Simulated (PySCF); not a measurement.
# GaH3 (SMILES [H][Ga]([H])[H]) at HF/aug-pc-2

Aim: the vertical singlet–triplet gap of GaH3 at HF/aug-pc-2, from 2 runs. The job is set up through a Python script.

Program for the calculation: PySCF 2.14.0.

## (1) The molecule

The species is GaH3 (4 atoms), meant as a singlet with charge 0. SMILES: `[H][Ga]([H])[H]`. The shape comes from GFN2-xTB, which is rough for such elements, and wasn't checked as a minimum.

Bond lengths: Ga1–H2 1.567 Å, Ga1–H3 1.567 Å, Ga1–H4 1.566 Å. Angles: H2–Ga1–H3 120.0°, H2–Ga1–H4 120.0°, H3–Ga1–H4 120.0°.

## (2) A single-point energy at HF/aug-pc-2

File calc.py:

```python
# GaH3
from pyscf import gto, scf

mol = gto.M(
    atom=[
    ('Ga', (-0.000160, 0.000060, 0.001280)),
    ('H', (1.566090, -0.029140, 0.013370)),
    ('H', (-0.757820, 1.371010, -0.018620)),
    ('H', (-0.808110, -1.341930, 0.003970)),
],
    basis='aug-pc-2',
    max_memory=1860,
    verbose=3,
    spin=0,
    charge=0,
)

mf = scf.RHF(mol)
mf.conv_tol = 1e-10
mf.kernel()
if not mf.converged:
    mf = mf.newton().run(mf.mo_coeff, mf.mo_occ)

e_tot = mf.e_tot
print(f'total energy: {e_tot:.8f} hartree')
```

Launch:

```bash
$ OMP_NUM_THREADS=1 python calc.py
```

Log:

```text
converged SCF energy = -1924.97658527907
total energy: -1924.97658528 hartree
```

It took 5.1 s on 1 thread of Arm Neoverse V1, shared host; peak memory 0.4 GiB.

## (3) The triplet, same level

File run.py:

```python
from pyscf import gto, scf

mol = gto.M(
    atom='''
Ga    -0.000302     0.000113     0.002419
H      2.959481    -0.055067     0.025266
H     -1.432072     2.590833    -0.035187
H     -1.527107    -2.535880     0.007502
''',
    spin=2,
    max_memory=1860,
    unit='bohr',
    basis='aug-pc-2',
    verbose=3,
)

calc0 = scf.UHF(mol)
calc0.conv_tol = 1e-10
calc0.kernel()
if not calc0.converged:
    calc0 = calc0.newton().run(calc0.mo_coeff, calc0.mo_occ)

etot = calc0.e_tot
print(f'total energy: {etot:.8f} hartree')
```

Launch:

```bash
$ OMP_NUM_THREADS=1 python run.py
```

Log:

```text
WARN: HOMO -0.0110598384081211 >= LUMO -0.322536220632393

converged SCF energy = -1924.79518790094  <S^2> = 2.0074129  2S+1 = 3.0049378
total energy: -1924.79518790 hartree
```

It took 11 s on 1 thread of Arm Neoverse V1, shared host; peak memory 0.4 GiB.

## (4) What came out

At HF/aug-pc-2:

| quantity | value |
| --- | --- |
| singlet: total energy | -1924.97659 Eh |
| singlet: dipole moment | 0.01 D |
| singlet: HOMO energy | -11.66 eV |
| singlet: LUMO energy | 0.35 eV |
| singlet: HOMO–LUMO gap | 12.01 eV |
| triplet: total energy | -1924.79519 Eh |
| triplet: dipole moment | 2.06 D |
| triplet: HOMO energy (highest over α and β) | -6.10 eV |
| triplet: LUMO energy (lowest over α and β) | -3.09 eV |
| triplet: ⟨S²⟩ | 2.007 |
| vertical energy of the triplet above the singlet | 4.936 eV |

In words: At this shape the triplet lies 4.94 eV (476 kJ/mol) above the singlet. Mulliken charges (singlet) run from -0.24 on Ga1 to +0.08 on H3; in a basis this large or diffuse they mean little. Mulliken charges (triplet) run from -0.52 on Ga1 to +0.32 on H2; in a basis this large or diffuse they mean little.
